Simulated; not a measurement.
# Sr: a trial structure relaxed, part 3 of 3

The task: take a trial cell of Sr to zero force and stress.

DFT PBE, scalar-relativistic, plane waves, PAW.

## (4) Changing settings: mp_grid.grid [2, 2, 1], occupations.width 0.001

Contents of input.yaml:

```yaml
crystal:
  lattice:
    - [3.9336397425, 0.0, 0.0]
    - [0.0, 3.9336397425, 0.0]
    - [0.0, 0.0, 22.1247605514]
  atoms:
    - { symbol: Sr, position: [0.0, 0.5, 0.4124019889] }
    - { symbol: Sr, position: [0.5, 0.0, 0.0875980111] }
    - { symbol: Sr, position: [0.0, 0.5, 0.5875980111] }
    - { symbol: Sr, position: [0.5, 0.0, 0.9124019889] }
    - { symbol: Sr, position: [0.0, 0.0, 0.75] }
    - { symbol: Sr, position: [0.0, 0.0, 0.25] }
basis:
  ecutwfc: 420
kpoints:
  mp_grid: { grid: [2, 2, 1] }
hamiltonian:
  xc: pbe
scf:
  occupations: { method: gaussian, width: 0.001 }
output:
  forces: true
  eigenvalues: true
  stress: true
```

Run with:

```sh
> dft run input.yaml --threads 1 --pin off --max-ram 2560MiB --backend cpu --events-out ev --progress --plain --runs-dir out
```

The program printed, shortened:

```text
Warning: RAYON_NUM_THREADS=1 ignored (pool sized by the plan → 1); use --threads N
[...]
Pseudopotentials: kind: paw
Pseudopotential: Sr, paw, valence charge 10, recommended cutoff 420 eV (normal), Sr.paw
Functional definition: PBE
[...]
Crystal: 6 atoms, lattice volume = 342.348 Å³
Basis set: ecut = 420 eV, 6761 PW (Γ), exchange–correlation on 54×54×300 points (8 copies of the dense FFT grid, shifted against one another)
[...]
  atom   2  Sr     0.00000000     0.00000000    -0.01712804
  atom   3  Sr     0.00000000     0.00000000    -0.01712804
  atom   4  Sr     0.00000000     0.00000000     0.01712804
  atom   5  Sr     0.00000000     0.00000000    -0.00000000
  atom   6  Sr     0.00000000     0.00000000     0.00000000
[...]
--- Stress (GPa, compression-positive) ---
        0.226624       0.000000       0.000000
        0.000000       0.226624       0.000000
        0.000000       0.000000      -1.231072
  P = ⅓ Tr σ = -0.2593 GPa (-2.593 kbar)
--- Band table (eV) ---
[...]
```

Wall time 3.9 s (1 thread of Arm Neoverse V1, shared host); peak memory 0.4 GiB.

| run | ending | energy change | pressure (GPa) | gap (eV) | force (eV/Å) | cycles | time |
| --- | --- | --- | --- | --- | --- | --- | --- |
| step 3 | converged | 0 | 0.0 | 0.00 | 0.00 | - | 17 min |
| variant | converged | +87.9 meV/atom (σ→0) | -0.3 | 0.00 | 0.02 | 23 | 3.9 s |

Changing the k-point mesh and smearing moves the energy by +87.9 meV/atom (σ→0 values). More than one kind of setting changed, and this run alone doesn't tell their shares apart. The variant is not converged in its settings.

## (5) Second relaxation, mesh chosen anew

Contents of input.yaml:

```yaml
crystal:
  lattice:
    - [3.9336397425, 0.0, 0.0]
    - [0.0, 3.9336397425, 0.0]
    - [0.0, 0.0, 22.1247605514]
  atoms:
    - { symbol: Sr, position: [0.0, 0.5, 0.4124019889] }
    - { symbol: Sr, position: [0.5, 0.0, 0.0875980111] }
    - { symbol: Sr, position: [0.0, 0.5, 0.5875980111] }
    - { symbol: Sr, position: [0.5, 0.0, 0.9124019889] }
    - { symbol: Sr, position: [0.0, 0.0, 0.75] }
    - { symbol: Sr, position: [0.0, 0.0, 0.25] }
basis:
  ecutwfc: 420
kpoints:
  mp_grid: { grid: [10, 10, 2] }
hamiltonian:
  xc: pbe
scf:
  occupations: { method: gaussian, width: 0.1 }
output:
  forces: true
  stress: true
  eigenvalues: true
  write_density: true
  write_potential: true
  elf: true
  volumetric_format: npy
relax:
  adjacent_minimum: "off"
  f_tol: 0.01
  max_steps: 80
  cell: { stress_tol: 0.05 }
```

Run with:

```sh
> dft run input.yaml --threads 1 --pin off --max-ram 2560MiB --backend cpu --events-out ev --progress --plain --runs-dir out
```

The program printed:

```text
Warning: RAYON_NUM_THREADS=1 ignored (pool sized by the plan → 1); use --threads N
[... 8 set-up lines as earlier in the session ...]
Crystal: 6 atoms, lattice volume = 342.348 Å³
Basis set: ecut = 420 eV, 6761 PW (Γ), exchange–correlation on 54×54×300 points (8 copies of the dense FFT grid, shifted against one another)
Bands: 36, of which v1, the nominal top of the filled ones, is band 30 counted from 1 (29 counted from 0)
[... 1 set-up line as earlier in the session ...]
Space group: P42/mmc (ITA 131), of the structure as read, at distance tolerance 7.0e-5 Å
k-points: 42 of 200
[... 6 set-up lines as earlier in the session ...]
SCF iter   1: F=—  HF=-21263.618099 eV  |F-HF|=—  |Δ(HF+E_count)|=         —  Δρ=1.71e-3  dr2=5.17e-2  ethr=1.77e-3  ⟨swp⟩=12.3  Hψ=8280  notcnv=0
preconditioner: auto → Kerker (q_TF=auto, 2.041 Å⁻¹)  [metal: Δε(μ)=0.014 eV  Ē_g=1.709 eV  σ=0.100 eV  W_gap=0.08  n_scr=50 (ndim 8)  ℏωp=7.0 eV  f_vac=0.000  D(μ)=6.49/eV (n_scr^D=40)]
SCF iter   2: F=—  HF=-21263.618826 eV  |F-HF|=—  |Δ(HF+E_count)|=   7.26e-4  Δρ=1.20e-3  dr2=2.26e-2  ethr=8.62e-5  ⟨swp⟩=2.3  Hψ=2365  notcnv=0  defer=5
SCF iter   3: F=—  HF=-21263.618299 eV  |F-HF|=—  |Δ(HF+E_count)|=   5.27e-4  Δρ=3.62e-4  dr2=1.13e-3  ethr=3.77e-5  ⟨swp⟩=2.0  Hψ=1629  notcnv=0  defer=5
SCF iter   4: F=—  HF=-21263.618309 eV  |F-HF|=—  |Δ(HF+E_count)|=   1.03e-5  Δρ=9.66e-5  dr2=1.09e-4  ethr=1.89e-6  ⟨swp⟩=2.7  Hψ=2234  notcnv=0  defer=5
SCF iter   5: F=—  HF=-21263.618303 eV  |F-HF|=—  |Δ(HF+E_count)|=   6.21e-6  Δρ=4.19e-5  dr2=3.31e-6  ethr=1.81e-7  ⟨swp⟩=2.1  Hψ=1772  notcnv=0  defer=5
SCF iter   6: F=—  HF=-21263.618534 eV  |F-HF|=—  |Δ(HF+E_count)|=   2.31e-4  Δρ=6.63e-6  dr2=2.79e-7  ethr=5.51e-9  ⟨swp⟩=2.5  Hψ=2726  notcnv=0  defer=5
SCF iter   7: F=-21263.618534 eV  HF=-21263.618534 eV  |F-HF|=3.30e-9  |Δ(HF+E_count)|=   4.15e-8  Δρ=1.92e-6  dr2=2.75e-8  ethr=1.67e-10  ⟨swp⟩=18.0  Hψ=13761  notcnv=0
SCF 1 converged in 7 iterations: F = -21263.618534 eV  dr2 = 2.75e-8
relax step   1: F+E_penalty+E_count = -21263.61853354 eV  Δ(F+E_penalty+E_count) = +0.000e0 eV  max|allowed force component| = 4.909e-3 eV/Å  Δτ_max = 0.0000 Å  P = -0.013 GPa  Ω = 342.348 Å³  (7 SCF iters, dr2 threshold 1.00e-7 eV, accepted)
Crystal: 6 atoms, lattice volume = 341.980 Å³
Basis set: ecut = 420 eV, 6739 PW (Γ), exchange–correlation on 54×54×300 points (8 copies of the dense FFT grid, shifted against one another)
[... 2 set-up lines as earlier in the session ...]
iter 1 solved again at ethr=1.32e-6 eV; its pass at ethr=3.10e-3 eV (dr2=7.93e-4 eV) is discarded
SCF iter   1: F=—  HF=-21263.621637 eV  |F-HF|=—  |Δ(HF+E_count)|=         —  Δρ=1.42e-4  dr2=1.90e-4  ethr=1.32e-6  ⟨swp⟩=3.3  Hψ=9209  notcnv=0
preconditioner: auto → Kerker (q_TF=auto, 2.041 Å⁻¹)  [metal: Δε(μ)=0.013 eV  Ē_g=1.707 eV  σ=0.100 eV  W_gap=0.08  n_scr=50 (ndim 8)  ℏωp=7.0 eV  f_vac=0.000  D(μ)=6.32/eV (n_scr^D=40)]
SCF iter   2: F=—  HF=-21263.621836 eV  |F-HF|=—  |Δ(HF+E_count)|=   1.99e-4  Δρ=9.26e-5  dr2=8.30e-5  ethr=3.17e-7  ⟨swp⟩=1.1  Hψ=1515  notcnv=0
SCF iter   3: F=—  HF=-21263.621818 eV  |F-HF|=—  |Δ(HF+E_count)|=   1.73e-5  Δρ=1.53e-5  dr2=1.02e-6  ethr=1.38e-7  ⟨swp⟩=2.0  Hψ=1766  notcnv=0
SCF iter   4: F=-21263.621819 eV  HF=-21263.621819 eV  |F-HF|=3.26e-8  |Δ(HF+E_count)|=   3.50e-7  Δρ=5.99e-6  dr2=1.73e-7  ethr=3.45e-10  ⟨swp⟩=15.0  Hψ=13854  notcnv=0
SCF 2 converged in 4 iterations: F = -21263.621819 eV  dr2 = 1.73e-7
relax step   2: F+E_penalty+E_count = -21263.62181868 eV  Δ(F+E_penalty+E_count) = -3.285e-3 eV  max|allowed force component| = 3.741e-3 eV/Å  Δτ_max = 0.0013 Å  P = -0.012 GPa  Ω = 341.980 Å³  energy of the carried Pulay correction = +3.286e-6 eV  (4 SCF iters, dr2 threshold 2.07e-7 eV, accepted)
Crystal: 6 atoms, lattice volume = 341.279 Å³
Basis set: ecut = 420 eV, 6755 PW (Γ), exchange–correlation on 54×54×300 points (8 copies of the dense FFT grid, shifted against one another)
iter 1 solved again at ethr=1.47e-6 eV; its pass at ethr=3.10e-3 eV (dr2=8.80e-4 eV) is discarded
SCF iter   1: F=—  HF=-21263.622727 eV  |F-HF|=—  |Δ(HF+E_count)|=         —  Δρ=1.51e-4  dr2=3.63e-4  ethr=1.47e-6  ⟨swp⟩=3.2  Hψ=9199  notcnv=0
preconditioner: auto → Kerker (q_TF=auto, 2.042 Å⁻¹)  [metal: Δε(μ)=0.013 eV  Ē_g=1.710 eV  σ=0.100 eV  W_gap=0.07  n_scr=50 (ndim 8)  ℏωp=7.0 eV  f_vac=0.000  D(μ)=6.15/eV (n_scr^D=32)]
SCF iter   2: F=—  HF=-21263.622690 eV  |F-HF|=—  |Δ(HF+E_count)|=   3.66e-5  Δρ=9.82e-5  dr2=1.56e-4  ethr=6.05e-7  ⟨swp⟩=1.1  Hψ=1515  notcnv=0
SCF iter   3: F=—  HF=-21263.622672 eV  |F-HF|=—  |Δ(HF+E_count)|=   1.88e-5  Δρ=1.63e-5  dr2=1.53e-6  ethr=2.60e-7  ⟨swp⟩=2.0  Hψ=1723  notcnv=0
SCF iter   4: F=—  HF=-21263.622890 eV  |F-HF|=—  |Δ(HF+E_count)|=   2.18e-4  Δρ=6.45e-6  dr2=2.60e-7  ethr=2.54e-9  ⟨swp⟩=2.7  Hψ=2954  notcnv=0
SCF iter   5: F=-21263.622890 eV  HF=-21263.622890 eV  |F-HF|=7.06e-10  |Δ(HF+E_count)|=   2.67e-8  Δρ=1.66e-6  dr2=7.74e-9  ethr=7.66e-11  ⟨swp⟩=13.5  Hψ=12473  notcnv=0
SCF 3 converged in 5 iterations: F = -21263.622890 eV  dr2 = 7.74e-9
relax step   3: F+E_penalty+E_count = -21263.62289016 eV  Δ(F+E_penalty+E_count) = -1.071e-3 eV  max|allowed force component| = 2.382e-3 eV/Å  Δτ_max = 0.0035 Å  P = -0.004 GPa  Ω = 341.279 Å³  energy of the carried Pulay correction = +1.054e-5 eV  (5 SCF iters, dr2 threshold 4.59e-8 eV, accepted)
Initial wavefunctions: pseudopotential atomic-orbital guess (no wavefunctions were taken with the density)
iter 1 solved again at ethr=3.28e-7 eV; its pass at ethr=3.10e-3 eV (dr2=1.97e-4 eV) is discarded
SCF iter   1: F=—  HF=-21263.622656 eV  |F-HF|=—  |Δ(HF+E_count)|=         —  Δρ=4.60e-6  dr2=1.92e-8  ethr=3.28e-7  ⟨swp⟩=6.0  Hψ=14367  notcnv=0
eigensolver tolerance schedule: the retry pair's looser diagonalisation over-reported the residual by 10277.80 of it (diagonalisation noise at an unbounded share of the residual, at the tolerance the schedule requests for it); recorded, not acted on — ethr = c·dr2/N_el stays at c = 1.0e-1
preconditioner: auto → Kerker (q_TF=auto, 2.042 Å⁻¹)  [metal: Δε(μ)=0.012 eV  Ē_g=1.710 eV  σ=0.100 eV  W_gap=0.07  n_scr=50 (ndim 8)  ℏωp=7.0 eV  f_vac=0.000  D(μ)=6.14/eV (n_scr^D=32)]
SCF iter   2: F=—  HF=-21263.622882 eV  |F-HF|=—  |Δ(HF+E_count)|=   2.26e-4  Δρ=2.37e-6  dr2=5.37e-9  ethr=3.19e-11  ⟨swp⟩=4.4  Hψ=4187  notcnv=0
SCF iter   3: F=—  HF=-21263.622882 eV  |F-HF|=—  |Δ(HF+E_count)|=   8.51e-9  Δρ=6.17e-7  dr2=1.07e-9  ethr=8.96e-12  ⟨swp⟩=2.4  Hψ=2331  notcnv=0
SCF iter   4: F=—  HF=-21263.622882 eV  |F-HF|=—  |Δ(HF+E_count)|=  4.11e-10  Δρ=1.49e-7  dr2=1.78e-10  ethr=1.78e-12  ⟨swp⟩=1.5  Hψ=1594  notcnv=0
SCF iter   5: F=-21263.622882 eV  HF=-21263.622882 eV  |F-HF|=3.64e-12  |Δ(HF+E_count)|=  1.46e-11  Δρ=3.49e-8  dr2=1.50e-11  ethr=1.00e-12  ⟨swp⟩=9.0  Hψ=8562  notcnv=0
SCF 4 converged in 5 iterations: F = -21263.622882 eV  dr2 = 1.50e-11
relax step   4: F+E_penalty+E_count = -21263.62288250 eV  Δ(F+E_penalty+E_count) = +7.659e-6 eV  max|allowed force component| = 2.378e-3 eV/Å  Δτ_max = 0.0000 Å  P = -0.004 GPa  Ω = 341.279 Å³  stress off target by 5.66e-3 GPa  SCF on the basis re-selected at this cell (its energy is not comparable with the rows above)  (5 SCF iters)
basis re-selected at this cell: Δ(F+E_penalty+E_count) = +7.659e-6 eV, ΔP = -0.000 GPa vs the last step (what re-selecting the basis moved, of the pressure what is left beyond the Pulay correction that the steps carried, after the strain that the cell walked since its last selection, with what the two solves' SCF thresholds leave and, on support functions, any second-order correction that the steps lacked; it is no measure of the basis error at this ecutwfc). This SCF's stress stands 5.66e-3 GPa from its target on what of the cell is left free (relax.cell.stress_tol is 5.00e-2 GPa) and its largest allowed force component is 2.38e-3 eV/Å (relax.f_tol is 1.00e-2 eV/Å): within both
SCF converged after 5 iterations
Free energy (F): -21263.622882 eV
Harris-Foulkes:  -21263.622882 eV  (|F-HF|=3.64e-12)
Internal energy: -21263.592159 eV  (E = F + TS)
E sigma→0 (E₀):  -21263.607521 eV
Entropy (-TS):   -0.030724 eV (-5.121 meV/atom)
Fermi energy:    4.699548 eV
--- Per-component energies (eV) ---
  E_band       = -844.035412
  E_kinetic    = 1448.801118
  E_local      = -4760.558999  (includes V_loc(G=0)·N_el)
  E_nonlocal   = 1216.436884
  E_hartree    = 1225.209227
  E_xc         = -1027.013752
  E_vxc        = -955.058046  (∫ρ·V_xc dr)
  E_paw        = -16168.214659  (= ΣΔE_a)
  E_vpaw       = -244.074922  (= ΣTr[D̂ρ^β])
  E_aug_tail   = -0.000007  (compensation charges beyond the density's cutoff)
  E_ewald      = -3198.251970
  E_smearing   = -0.030724  (= −TS)
  E_closure    = -0.000000  (closes the sum)
  Σ components = -21263.622882   (vs F -21263.622882, Δ=0.00e0)
--- Forces (eV/Å), atoms counted from 1 ---
  atom   1  Sr     0.00000000     0.00000000    -0.00237844
  atom   2  Sr     0.00000000     0.00000000     0.00237844
  atom   3  Sr     0.00000000     0.00000000     0.00237844
  atom   4  Sr     0.00000000     0.00000000    -0.00237844
  atom   5  Sr     0.00000000     0.00000000    -0.00000000
  atom   6  Sr     0.00000000     0.00000000     0.00000000
  max |Σ_I F_I| component: 2.08e-17 eV/Å
--- Stress (GPa, compression-positive) ---
       -0.002571      -0.000000      -0.000000
       -0.000000      -0.002571       0.000000
       -0.000000       0.000000      -0.005664
  P = ⅓ Tr σ = -0.0036 GPa (-0.036 kbar)
--- Band table (eV; the first three rows and the last of 42) ---
  k-point 0: bands = ["-32.0575", "-32.0573", "-32.0498", "-32.0496", "-31.9294", "-31.9294", "-14.1344", "-14.1076", "-14.0342", "-13.9825", "-13.9346", "-13.9346", "-13.9252", "-13.9252", "-13.9239", "-13.9239", "-13.9143", "-13.9143", "-13.8884", "-13.8634", "-13.8065", "-13.8065", "-13.8064", "-13.8064", "1.2739", "1.6091", "1.7085", "2.6008", "2.7217", "3.5831", "4.6344", "5.1287", "5.3690", "5.3920", "5.5796", "5.6099"]
  k-point 1: bands = ["-32.0574", "-32.0574", "-32.0497", "-32.0497", "-31.9294", "-31.9294", "-14.1233", "-14.1233", "-14.0077", "-14.0077", "-13.9346", "-13.9346", "-13.9254", "-13.9254", "-13.9237", "-13.9237", "-13.9144", "-13.9144", "-13.8742", "-13.8742", "-13.8065", "-13.8065", "-13.8065", "-13.8065", "1.3708", "1.3708", "2.1044", "2.1044", "3.2465", "3.2465", "4.8946", "4.8946", "5.3925", "5.3925", "5.5665", "5.5665"]
  k-point 2: bands = ["-32.0561", "-32.0559", "-32.0484", "-32.0482", "-31.9280", "-31.9280", "-14.1306", "-14.1052", "-14.0306", "-13.9808", "-13.9596", "-13.9485", "-13.9473", "-13.9371", "-13.9327", "-13.9232", "-13.9220", "-13.9124", "-13.8856", "-13.8622", "-13.8295", "-13.8290", "-13.8046", "-13.8045", "1.4000", "1.7323", "1.8306", "2.7184", "2.8371", "3.7250", "4.6262", "5.1566", "5.4054", "5.4309", "5.6258", "5.6614"]
  k-point 41: bands = ["-32.0284", "-32.0284", "-32.0209", "-32.0209", "-31.9006", "-31.9006", "-14.1482", "-14.1482", "-14.1320", "-14.1320", "-14.1315", "-14.1315", "-14.1167", "-14.1167", "-14.0708", "-14.0708", "-14.0272", "-14.0272", "-13.9971", "-13.9971", "-13.9248", "-13.9248", "-13.8572", "-13.8572", "4.4226", "4.4226", "4.5266", "4.5266", "4.8075", "4.8075", "5.3033", "5.3033", "5.4977", "5.4977", "5.7764", "5.7764"]
--- Relaxed structure (3 steps of the walk, 3 accepted, 1 SCFs on fresh bases) ---
  F+E_penalty+E_count = -21263.62288250 eV   max|allowed force component| = 2.378e-3 eV/Å   (the final SCF, on the basis selected at the relaxed cell)
  cell:  # Å, volume = 341.2788 Å³
    - [3.9121818245835938, 0.0, 0.0]
    - [0.0, 3.9121818245835938, 0.0]
    - [0.0, 0.0, 22.298271740227555]
  atoms:
    - { symbol: Sr, position: [-1.4822028354770075e-36, 0.49999999999999994, 0.41261740168741595] }
    - { symbol: Sr, position: [0.49999999999999994, 7.650079150849071e-37, 0.08738259831258399] }
    - { symbol: Sr, position: [-1.0996988779345538e-36, 0.49999999999999994, 0.587382598312584] }
    - { symbol: Sr, position: [0.49999999999999994, 3.825039575424536e-37, 0.912617401687416] }
    - { symbol: Sr, position: [1.434389840784201e-37, -6.120063320679257e-36, 0.7499999999999999] }
    - { symbol: Sr, position: [-3.3469096284964687e-37, 6.120063320679257e-36, 0.25] }
```

Run time: 2.2 min. Hardware: 1 thread of Arm Neoverse V1, shared host; peak memory 0.67 GiB.

The steps of the relaxation:

| step | energy from step 1 (eV/cell) | largest force component (eV/Å) | pressure (GPa) | volume (Å³) |
| --- | --- | --- | --- | --- |
| 1 | 0.0000 | 0.0049 | -0.01 | 342.35 |
| 2 | -0.0033 | 0.0037 | -0.01 | 341.98 |
| 3 | -0.0044 | 0.0024 | 0.00 | 341.28 |
| 4 | -0.0043 | 0.0024 | 0.00 | 341.28 |

Step 1 is the start. Step 4 repeats the geometry before it on a plane-wave basis chosen anew for that cell, so its energy need not be comparable with the rows above.

|  | before | after | change |
| --- | --- | --- | --- |
| a (Å) | 3.934 | 3.912 | -0.5 % |
| b (Å) | 3.934 | 3.912 | -0.5 % |
| c (Å) | 22.125 | 22.298 | +0.8 % |
| volume (Å³/atom) | 57.06 | 56.88 | -0.3 % |
| shortest distance (Å) | 3.876 | 3.897 | +0.5 % |
| space group (0.01 Å) | P4_2/mmc | P4_2/mmc | same |

Forces and stress were held to the start's 16 operations: a distortion of lower symmetry was not tested.

Density in a lattice plane of the grid's cell (edges 3.91 and 22.30 Å, at 0.000 of the third edge), which holds Sr.

Ten even steps from ' ' (0.03 e/Å³) to '@' (2.19 e/Å³):
```
    ..++..  
    %%@@%%  
            
..          
==@@      @@
..          
            
            
            
            
            
            
            
..          
==@@      @@
..          
            
    %%@@%%  
    ..++..  
            
```
Columns run along the first of these edges and rows up along the second, over one cell in 6 and 20 even steps from the bottom left corner. Atoms in the plane (fractional): Sr at (0.50, 0.09), Sr at (0.50, 0.91), Sr at (0.00, 0.75), Sr at (1.00, 0.25).

ELF in the same plane.

Ten even steps from '0' (0.00) to '9' (0.85):
```
307970
119391
520102
521412
092129
521412
556665
135653
346664
666666
346664
135653
556665
521412
092129
521412
520102
119391
307970
652125
```
Columns run along the first of these edges and rows up along the second, over one cell in 6 and 20 even steps from the bottom left corner. Atoms in the plane (fractional): Sr at (0.50, 0.09), Sr at (0.50, 0.91), Sr at (0.00, 0.75), Sr at (1.00, 0.25).

Both are smooth fields of the valence electrons: close to the nuclei they are not physical.

Outside the cores ELF peaks at 0.62 between the atoms, 3.0 Å from Sr.

## (6) Variant: mp_grid.grid [12, 12, 2], xc lda, dr2_threshold 1.0e-05, ecutwfc left out

input.yaml, as its differences from that of step 5:

```diff
@@ -12,18 +12,13 @@
     - { symbol: Sr, position: [0.0, 0.0, 0.25] }
-basis:
-  ecutwfc: 420
 kpoints:
-  mp_grid: { grid: [10, 10, 2] }
+  mp_grid: { grid: [12, 12, 2] }
 hamiltonian:
-  xc: pbe
+  xc: lda
 scf:
   occupations: { method: gaussian, width: 0.1 }
+  convergence: { dr2_threshold: 1.0e-05 }
 output:
   forces: true
+  eigenvalues: true
   stress: true
-  eigenvalues: true
-  write_density: true
-  write_potential: true
-  elf: true
-  volumetric_format: npy
 relax:
```

Run with:

```sh
> dft run input.yaml --threads 1 --pin off --max-ram 2560MiB --backend cpu --events-out ev --progress --plain --runs-dir out
```

The program printed, shortened:

```text
Warning: scf.convergence.dr2_threshold = 1e-5 eV is looser than this run's default, which is 1e-7 eV or tighter. The error in the forces grows as the threshold's square root, so leave the key out unless less accurate forces are enough
Warning: relax.cell: scf.convergence.dr2_threshold = 1e-5 eV is looser than the 6e-10 eV advised for a relaxation that steers and ends on the stress (1e-10 eV for each atom of the cell: 6). What an SCF threshold leaves in a stress goes as its square root, and in the free energy as the [...]
Warning: RAYON_NUM_THREADS=1 ignored (pool sized by the plan → 1); use --threads N
[...]
[... 1 set-up line as earlier in the session ...]
[...]
  F+E_penalty+E_count = -20664.18792181 eV   max|allowed force component| = 1.342e-3 eV/Å   (the final SCF, on the basis selected at the relaxed cell)
  cell:  # Å, volume = 293.9992 Å³
    - [3.716711802862491, -1.7056622789724278e-33, 0.0]
    - [-1.7056622789724278e-33, 3.716711802862491, 0.0]
    - [0.0, 0.0, 21.28277953845335]
  atoms:
    - { symbol: Sr, position: [-2.2695234814185599e-35, 0.5, 0.41287359269826673] }
    - { symbol: Sr, position: [0.5, -2.8687796815683792e-36, 0.08712640730173311] }
    - { symbol: Sr, position: [-2.5755266474525214e-35, 0.5, 0.5871264073017332] }
    - { symbol: Sr, position: [0.5, -2.8687796815683792e-36, 0.9128735926982667] }
    - { symbol: Sr, position: [7.675579414685235e-35, 1.912519787712268e-37, 0.7499999999999999] }
    - { symbol: Sr, position: [6.298565167532402e-35, -9.56259893856134e-37, 0.24999999999999997] }
```

It took 4.4 min on 1 thread of Arm Neoverse V1, shared host; peak memory 0.72 GiB.

| run | ending | energy change | pressure (GPa) | gap (eV) | force (eV/Å) | cycles | time |
| --- | --- | --- | --- | --- | --- | --- | --- |
| step 5 | converged | - | 0.0 | 0.00 | 0.00 | - | 2.2 min |
| variant | converged | not comparable | 0.0 | 0.00 | 0.00 | - | 4.4 min |

Total energies don't compare across a change of functional; the final volume goes from 341.28 to 294.00 Å³. The k-point mesh changed too.

## (7) Summary of results

The summary covers parts 1 to 3. Changes of volume or cell count from the first structure of part 1.

```
                              quantity                                                                       value
symmetry at the end (tolerance 0.05 Å)                                              space group P4_2/mmc (No. 131)
                     conventional cell  a = 3.912 Å, b = 3.912 Å, c = 22.298 Å, α = 90.00°, β = 90.00°, γ = 90.00°
                                volume                                                               56.88 Å³/atom
        energy over the standard state                                                               +0.29 eV/atom
                       gap on the mesh                                                                none (metal)
```

The space group P4_2/mmc (No. 131) is kept, and the volume per atom shrinks by 44.4 % from the first guess. It lies above the element's standard state, so it is metastable at best. No finished test with a distortion of lower symmetry is shown, so the end may be a saddle point.
